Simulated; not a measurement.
# C213N2 defect cell: relaxing the atoms and single point, part 3 of 4

Aim: for C213N2 defect cell, 5 runs in a chain (relaxing the atoms and single point).

DFT PBE, scalar-relativistic, plane waves, PAW, and further levels as typed in the inputs. The steps go on from the part before.

### 5 Ground occupation at excited geometry

It takes the final geometry of step 4.

input.yaml

```yaml
crystal:
  lattice:
    - [10.71, 0.0, 0.0]
    - [0.0, 10.71, 0.0]
    - [0.0, 0.0, 10.71]
  atoms:
    - { symbol: C, position: [0.4101633729, 0.407476617, 0.4258567164], spin: 0.5 }
    - { symbol: C, position: [0.4101633729, 0.592523383, 0.2408099503], spin: 0.5 }
    - { symbol: "N", position: [0.5880472057, 0.41022308, 0.2435564133] }
    - { symbol: "N", position: [0.5880472057, 0.58977692, 0.4231102533] }
    - { symbol: C, position: [0.3351025698, 0.3343064424, 0.3351418029] }
    - { symbol: C, position: [0.3351025698, 0.6656935576, 0.3315248638] }
    - { symbol: C, position: [0.6649189024, 0.3342039069, 0.3299524866] }
    - { symbol: C, position: [0.6649189024, 0.6657960931, 0.33671418] }
    - { symbol: C, position: [0.3351025698, 0.5018084695, 0.1676397757] }
    - { symbol: C, position: [0.3351025698, 0.4981915305, 0.499026891] }
    - { symbol: C, position: [0.6649189024, 0.4966191533, 0.1675372402] }
    - { symbol: C, position: [0.6649189024, 0.5033808467, 0.4991294265] }
    - { symbol: C, position: [0.5029312525, 0.3336074668, 0.1669408001] }
    - { symbol: C, position: [0.497938539, 0.3332354448, 0.5000978885] }
    - { symbol: C, position: [0.497938539, 0.6667645552, 0.1665687782] }
    - { symbol: C, position: [0.5029312525, 0.6663925332, 0.4997258666] }
    - { symbol: C, position: [0.4178969727, 0.4175198785, 0.0844569388] }
    - { symbol: C, position: [0.4178969727, 0.7488763945, 0.4158134549] }
    - { symbol: C, position: [0.7473128496, 0.4184850525, 0.4148482808] }
    - { symbol: C, position: [0.4178969727, 0.2511236055, 0.2508532118] }
    - { symbol: C, position: [0.4178969727, 0.5824801215, 0.5822097278] }
    - { symbol: C, position: [0.7473128496, 0.5815149475, 0.2518183858] }
    - { symbol: C, position: [0.2517290732, 0.4174979603, 0.2508312936] }
    - { symbol: C, position: [0.5822483678, 0.4176054437, 0.582143622] }
    - { symbol: C, position: [0.5822483678, 0.7488102886, 0.2509387771] }
    - { symbol: C, position: [0.2517290732, 0.5825020397, 0.4158353731] }
    - { symbol: C, position: [0.5822483678, 0.2511897114, 0.4157278896] }
    - { symbol: C, position: [0.5822483678, 0.5823945563, 0.0845230447] }
    - { symbol: C, position: [0.167785645, 0.5, 0.3333333333] }
    - { symbol: C, position: [0.5000015105, 0.1669284987, 0.3333209295] }
    - { symbol: C, position: [0.5000015105, 0.4999875962, 0.000261832] }
    - { symbol: C, position: [0.5000015105, 0.5000124038, 0.6664048346] }
    - { symbol: C, position: [0.5000015105, 0.8330715013, 0.3333457371] }
    - { symbol: C, position: [0.8327360562, 0.5, 0.3333333333] }
    - { symbol: C, position: [0.4172570369, 0.7517168686, 0.0816164647] }
    - { symbol: C, position: [0.7504764161, 0.4164079944, 0.082695279] }
    - { symbol: C, position: [0.7504764161, 0.7506380543, 0.416925339] }
    - { symbol: C, position: [0.4172570369, 0.2482831314, 0.5850502019] }
    - { symbol: C, position: [0.7504764161, 0.2493619457, 0.2497413277] }
    - { symbol: C, position: [0.7504764161, 0.5835920056, 0.5839713877] }
    - { symbol: C, position: [0.2493445116, 0.416917809, 0.5844386736] }
    - { symbol: C, position: [0.2493445116, 0.7511053403, 0.2502511423] }
    - { symbol: C, position: [0.5835378817, 0.7509687495, 0.5843020829] }
    - { symbol: C, position: [0.2493445116, 0.2488946597, 0.4164155243] }
    - { symbol: C, position: [0.2493445116, 0.583082191, 0.0822279931] }
    - { symbol: C, position: [0.5835378817, 0.2490312505, 0.0823645838] }
    - { symbol: C, position: [0.3341336425, 0.3336356073, 0.0007805786] }
    - { symbol: C, position: [0.3333462044, 0.3330577669, 0.6670109053] }
    - { symbol: C, position: [0.3333462044, 0.6669422331, -0.0003442387] }
    - { symbol: C, position: [0.3341336425, 0.6663643927, 0.6658860881] }
    - { symbol: C, position: [0.6668542754, 0.3330381503, -0.0004797731] }
    - { symbol: C, position: [0.6663500306, 0.3341382308, 0.6658296382] }
    - { symbol: C, position: [0.6663500306, 0.6658617692, 0.0008370284] }
    - { symbol: C, position: [0.6668542754, 0.6669618497, 0.6671464398] }
    - { symbol: C, position: [0.3341336425, 0.1674472453, 0.1669689406] }
    - { symbol: C, position: [0.3333462044, 0.166322428, 0.5002755664] }
    - { symbol: C, position: [0.3333462044, 0.833677572, 0.1663911003] }
    - { symbol: C, position: [0.3341336425, 0.8325527547, 0.499697726] }
    - { symbol: C, position: [0.6668542754, 0.1661868935, 0.1663714836] }
    - { symbol: C, position: [0.6663500306, 0.1675036951, 0.4991951026] }
    - { symbol: C, position: [0.6663500306, 0.8324963049, 0.1674715641] }
    - { symbol: C, position: [0.6668542754, 0.8338131065, 0.5002951831] }
    - { symbol: C, position: [0.1676252989, 0.333981224, 0.1673145574] }
    - { symbol: C, position: [0.1667659089, 0.3333015084, 0.500031825] }
    - { symbol: C, position: [0.1667659089, 0.6666984916, 0.1666348417] }
    - { symbol: C, position: [0.1676252989, 0.666018776, 0.4993521093] }
    - { symbol: C, position: [0.8335925213, 0.3331324379, 0.1664657712] }
    - { symbol: C, position: [0.8317461601, 0.3341069681, 0.4992263652] }
    - { symbol: C, position: [0.8317461601, 0.6658930319, 0.1674403014] }
    - { symbol: C, position: [0.8335925213, 0.6668675621, 0.5002008955] }
    - { symbol: C, position: [0.0836205863, 0.416729456, 0.4166038774] }
    - { symbol: C, position: [0.4166632958, 0.0833258129, 0.416689661] }
    - { symbol: C, position: [0.4166632958, 0.4166436723, 0.7500075204] }
    - { symbol: C, position: [0.7494808166, 0.7495012585, 0.0838320748] }
    - { symbol: C, position: [0.0836205863, 0.583270544, 0.2500627893] }
    - { symbol: C, position: [0.4166632958, 0.5833563277, 0.9166591463] }
    - { symbol: C, position: [0.4166632958, 0.9166741871, 0.2499770056] }
    - { symbol: C, position: [0.7494808166, 0.2504987415, 0.5828345918] }
    - { symbol: C, position: [0.2504830273, 0.7495771026, 0.582910436] }
    - { symbol: C, position: [0.5833833611, 0.0832390505, 0.2499792102] }
    - { symbol: C, position: [0.5833833611, 0.4166458769, 0.9165723838] }
    - { symbol: C, position: [0.9165681419, 0.4166769454, 0.2500102788] }
    - { symbol: C, position: [0.2504830273, 0.2504228974, 0.0837562307] }
    - { symbol: C, position: [0.5833833611, 0.5833541231, 0.7500942829] }
    - { symbol: C, position: [0.5833833611, 0.9167609495, 0.4166874564] }
    - { symbol: C, position: [0.9165681419, 0.5833230546, 0.4166563879] }
    - { symbol: C, position: [0.1662310247, 0.1661725577, 0.3336043513] }
    - { symbol: C, position: [0.1662310247, 0.500271018, -0.0004941089] }
    - { symbol: C, position: [0.1662310247, 0.499728982, 0.6671607756] }
    - { symbol: C, position: [0.1662310247, 0.8338274423, 0.3330623154] }
    - { symbol: C, position: [0.500134787, 0.1663027247, -0.0003639419] }
    - { symbol: C, position: [0.4998153625, 0.1657770604, 0.6675562729] }
    - { symbol: C, position: [0.4998153625, 0.8342229396, -0.0008896063] }
    - { symbol: C, position: [0.500134787, 0.8336972753, 0.6670306086] }
    - { symbol: C, position: [0.8333822487, 0.1665946075, 0.3331860624] }
    - { symbol: C, position: [0.8333822487, 0.499852729, -7.20592e-05] }
    - { symbol: C, position: [0.8333822487, 0.500147271, 0.6667387259] }
    - { symbol: C, position: [0.8333822487, 0.8334053925, 0.3334806043] }
    - { symbol: C, position: [0.0835998433, 0.4168182733, 0.0835114758] }
    - { symbol: C, position: [0.0835998433, 0.7498218575, 0.41651506] }
    - { symbol: C, position: [0.4167810688, 0.0834394017, 0.0833859393] }
    - { symbol: C, position: [0.4167810688, 0.749947394, 0.7498939316] }
    - { symbol: C, position: [0.7499233797, 0.0835341688, 0.4165539038] }
    - { symbol: C, position: [0.7499233797, 0.4167794295, 0.7497991646] }
    - { symbol: C, position: [0.0835998433, 0.2501781425, 0.2501516067] }
    - { symbol: C, position: [0.0835998433, 0.5831817267, 0.5831551909] }
    - { symbol: C, position: [0.4167810688, 0.250052606, 0.916772735] }
    - { symbol: C, position: [0.4167810688, 0.9165605983, 0.5832807273] }
    - { symbol: C, position: [0.7499233797, 0.5832205705, 0.9168675021] }
    - { symbol: C, position: [0.7499233797, 0.9164658312, 0.2501127628] }
    - { symbol: C, position: [0.250201087, 0.0835774212, 0.2501764628] }
    - { symbol: C, position: [0.250201087, 0.4168431295, 0.9169107546] }
    - { symbol: C, position: [0.583215321, 0.083549927, 0.5831913095] }
    - { symbol: C, position: [0.583215321, 0.7498579762, 0.9168832604] }
    - { symbol: C, position: [0.9161729285, 0.4169458834, 0.5828768422] }
    - { symbol: C, position: [0.9161729285, 0.7495435088, 0.2502792167] }
    - { symbol: C, position: [0.250201087, 0.5831568705, 0.7497559121] }
    - { symbol: C, position: [0.250201087, 0.9164225788, 0.4164902039] }
    - { symbol: C, position: [0.583215321, 0.2501420238, 0.7497834063] }
    - { symbol: C, position: [0.583215321, 0.916450073, 0.0834753571] }
    - { symbol: C, position: [0.9161729285, 0.2504564912, 0.4163874499] }
    - { symbol: C, position: [0.9161729285, 0.5830541166, 0.0837898245] }
    - { symbol: C, position: [5.44619e-05, 0.3335650499, 0.3333669991] }
    - { symbol: C, position: [5.44619e-05, 0.6664349501, 0.3332996676] }
    - { symbol: C, position: [0.3334967046, 0.0, 0.3333333333] }
    - { symbol: C, position: [0.6666453021, 0.0, 0.3333333333] }
    - { symbol: C, position: [5.44619e-05, 0.5000336657, 0.1668983832] }
    - { symbol: C, position: [5.44619e-05, 0.4999663343, 0.4997682835] }
    - { symbol: C, position: [0.3334967046, 0.5, 0.8333333333] }
    - { symbol: C, position: [0.6666453021, 0.5, 0.8333333333] }
    - { symbol: C, position: [0.5000354575, -5.44345e-05, 0.1667489599] }
    - { symbol: C, position: [0.5000354575, 5.44345e-05, 0.4999177067] }
    - { symbol: C, position: [0.5000354575, 0.3334156266, 0.8332788988] }
    - { symbol: C, position: [0.5000354575, 0.6665843734, 0.8333877678] }
    - { symbol: C, position: [0.0832318595, 0.749897063, 0.0834362703] }
    - { symbol: C, position: [0.7501689413, 0.0830637286, 0.0832265678] }
    - { symbol: C, position: [0.7501689413, 0.7501067655, 0.7502696047] }
    - { symbol: C, position: [0.0832318595, 0.250102937, 0.5832303963] }
    - { symbol: C, position: [0.7501689413, 0.2498932345, 0.9163970619] }
    - { symbol: C, position: [0.7501689413, 0.9169362714, 0.5834400989] }
    - { symbol: C, position: [0.2499989204, 0.083114818, 0.5833601613] }
    - { symbol: C, position: [0.2499989204, 0.7500268279, 0.9164481513] }
    - { symbol: C, position: [0.91690126, 0.7500708151, 0.5834041484] }
    - { symbol: C, position: [0.2499989204, 0.2499731721, 0.7502185154] }
    - { symbol: C, position: [0.2499989204, 0.916885182, 0.0833065054] }
    - { symbol: C, position: [0.91690126, 0.2499291849, 0.0832625183] }
    - { symbol: C, position: [0.1668963482, 0.1669030682, 0.0002364015] }
    - { symbol: C, position: [0.1666713373, 0.1666898374, 0.6666434959] }
    - { symbol: C, position: [0.1666713373, 0.8333101626, 2.31707e-05] }
    - { symbol: C, position: [0.1668963482, 0.8330969318, 0.6664302651] }
    - { symbol: C, position: [0.8334762422, 0.1666018218, -6.48449e-05] }
    - { symbol: C, position: [0.8331613251, 0.1669358329, 0.6663975005] }
    - { symbol: C, position: [0.8331613251, 0.8330641671, 0.0002691662] }
    - { symbol: C, position: [0.8334762422, 0.8333981782, 0.6667315115] }
    - { symbol: C, position: [0.0829307066, 0.0830620664, 0.4165409336] }
    - { symbol: C, position: [0.0829307066, 0.4167923997, 0.750271267] }
    - { symbol: C, position: [0.416814289, 0.0828940359, 0.7504392975] }
    - { symbol: C, position: [0.0829307066, 0.5832076003, 0.9163953997] }
    - { symbol: C, position: [0.0829307066, 0.9169379336, 0.250125733] }
    - { symbol: C, position: [0.416814289, 0.9171059641, 0.9162273692] }
    - { symbol: C, position: [0.5833621831, 0.0831504472, 0.9164837805] }
    - { symbol: C, position: [0.9166908458, 0.0833265361, 0.2500097514] }
    - { symbol: C, position: [0.9166908458, 0.4166764181, 0.9166598695] }
    - { symbol: C, position: [0.5833621831, 0.9168495528, 0.7501828862] }
    - { symbol: C, position: [0.9166908458, 0.5833235819, 0.7500067972] }
    - { symbol: C, position: [0.9166908458, 0.9166734639, 0.4166569152] }
    - { symbol: C, position: [0.0001845899, 0.3333715758, 0.0001286902] }
    - { symbol: C, position: [-0.0002962857, 0.3333559025, 0.6664318187] }
    - { symbol: C, position: [-0.0002962857, 0.6666440975, 0.000234848] }
    - { symbol: C, position: [0.0001845899, 0.6666284242, 0.6665379765] }
    - { symbol: C, position: [0.3333130983, 0.0001824816, -3.14382e-05] }
    - { symbol: C, position: [0.3333130983, -0.0001824816, 0.6666981049] }
    - { symbol: C, position: [0.6667706832, -0.0002079274, 0.0001172944] }
    - { symbol: C, position: [0.6667706832, 0.0002079274, 0.6665493723] }
    - { symbol: C, position: [0.0001845899, 0.1667953568, 0.1667049091] }
    - { symbol: C, position: [-0.0002962857, 0.1669015147, 0.4999774308] }
    - { symbol: C, position: [-0.0002962857, 0.8330984853, 0.1666892359] }
    - { symbol: C, position: [0.0001845899, 0.8332046432, 0.4999617576] }
    - { symbol: C, position: [0.3333130983, 0.1666352285, 0.8335158149] }
    - { symbol: C, position: [0.3333130983, 0.8333647715, 0.8331508518] }
    - { symbol: C, position: [0.6667706832, 0.166783961, 0.8331254059] }
    - { symbol: C, position: [0.6667706832, 0.833216039, 0.8335412607] }
    - { symbol: C, position: [0.1667252877, 0.0002082388, 0.1666477919] }
    - { symbol: C, position: [0.1667252877, -0.0002082388, 0.5000188748] }
    - { symbol: C, position: [0.1667252877, 0.3333144586, 0.8335415721] }
    - { symbol: C, position: [0.1667252877, 0.6666855414, 0.8331250946] }
    - { symbol: C, position: [0.8333288203, -0.0001665573, 0.1666741446] }
    - { symbol: C, position: [0.8333288203, 0.0001665573, 0.4999925221] }
    - { symbol: C, position: [0.8333288203, 0.3333408112, 0.8331667761] }
    - { symbol: C, position: [0.8333288203, 0.6666591888, 0.8334998906] }
    - { symbol: C, position: [0.0834664298, 0.0834816235, 0.083426073] }
    - { symbol: C, position: [0.0834664298, 0.7499072603, 0.7498517098] }
    - { symbol: C, position: [0.7499817962, 0.0834857858, 0.7498475476] }
    - { symbol: C, position: [0.0834664298, 0.2500927397, 0.9168149569] }
    - { symbol: C, position: [0.0834664298, 0.9165183765, 0.5832405937] }
    - { symbol: C, position: [0.7499817962, 0.9165142142, 0.9168191191] }
    - { symbol: C, position: [0.2500350991, 0.083456758, 0.9167900913] }
    - { symbol: C, position: [0.9165854487, 0.0835088156, 0.5832406282] }
    - { symbol: C, position: [0.9165854487, 0.7499072949, 0.916842149] }
    - { symbol: C, position: [0.2500350991, 0.916543242, 0.7498765754] }
    - { symbol: C, position: [0.9165854487, 0.2500927051, 0.7498245177] }
    - { symbol: C, position: [0.9165854487, 0.9164911844, 0.0834260384] }
    - { symbol: C, position: [-0.0002979047, 0.0, 0.3333333333] }
    - { symbol: C, position: [-0.0002979047, 0.5, 0.8333333333] }
    - { symbol: C, position: [0.4999448045, 0.0, 0.8333333333] }
    - { symbol: C, position: [0.0833779322, 0.0833623165, 0.7499710168] }
    - { symbol: C, position: [0.0833779322, 0.9166376835, 0.9166956499] }
    - { symbol: C, position: [0.916748963, 0.0833053411, 0.9166386744] }
    - { symbol: C, position: [0.916748963, 0.9166946589, 0.7500279923] }
    - { symbol: C, position: [5.67503e-05, -2.92732e-05, 5.41716e-05] }
    - { symbol: C, position: [5.67503e-05, 2.92732e-05, 0.6666124951] }
    - { symbol: C, position: [5.67503e-05, 0.1667208382, 0.8333040602] }
    - { symbol: C, position: [5.67503e-05, 0.8332791618, 0.8333626065] }
    - { symbol: C, position: [0.1667000996, 0.0, 0.8333333333] }
    - { symbol: C, position: [0.833363805, 0.0, 0.8333333333] }
magnetization:
  spin_polarized: true
total_charge: -1
scf:
  occupations: { method: explicit, values: { up: [[1, 1]], down: [[1, 0]] } }
  n_extra_bands: 6
output:
  forces: true
  stress: false
  eigenvalues: true
kpoints:
  mp_grid: { grid: [1, 1, 1] }
hamiltonian:
  xc: pbe
```

On the command line:

```bash
$ dft run input.yaml --threads 8 --pin off --max-ram 24576MiB --backend cpu --events-out ev --progress --plain --runs-dir out
```

Output, shortened:

```text
Warning: RAYON_NUM_THREADS=8 ignored (pool sized by the plan → 8); use --threads N
scf.n_extra_bands = 6 over 432 filled bands (N_el = 863.0): the run solves 438 bands
[...]
Pseudopotentials: kind: paw
Pseudopotential: C, paw, valence charge 4, recommended cutoff 420 eV (normal), C.paw
Pseudopotential: N, paw, valence charge 5, recommended cutoff 420 eV (normal), N.paw
Functional definition: PBE
[...]
Crystal: 215 atoms, lattice volume = 1228.481 Å³
[...]
--- Forces (eV/Å), atoms counted from 1 ---
  atom   1  C     -0.57348591     1.05828422    -1.05828422
  atom   2  C     -0.57348591    -1.05828422     1.05828422
  atom   3  N      0.46252365    -0.11359621    -0.11359621
  atom   4  N      0.46252365     0.11359621     0.11359621
  atom   5  C     -0.22395152    -0.14319027     0.13066705
  atom   6  C     -0.22395152     0.14319027    -0.13066705
  atom   7  C      0.04338245     0.01442919    -0.14520041
  atom   8  C      0.04338245    -0.01442919     0.14520041
[...]
--- Band table (eV) ---
[...]
```

It took 14 s on 8 threads of Intel Xeon 6975P-C (Granite Rapids), shared host; peak memory 3.6 GiB.

(Continued in part 4 of 4.)
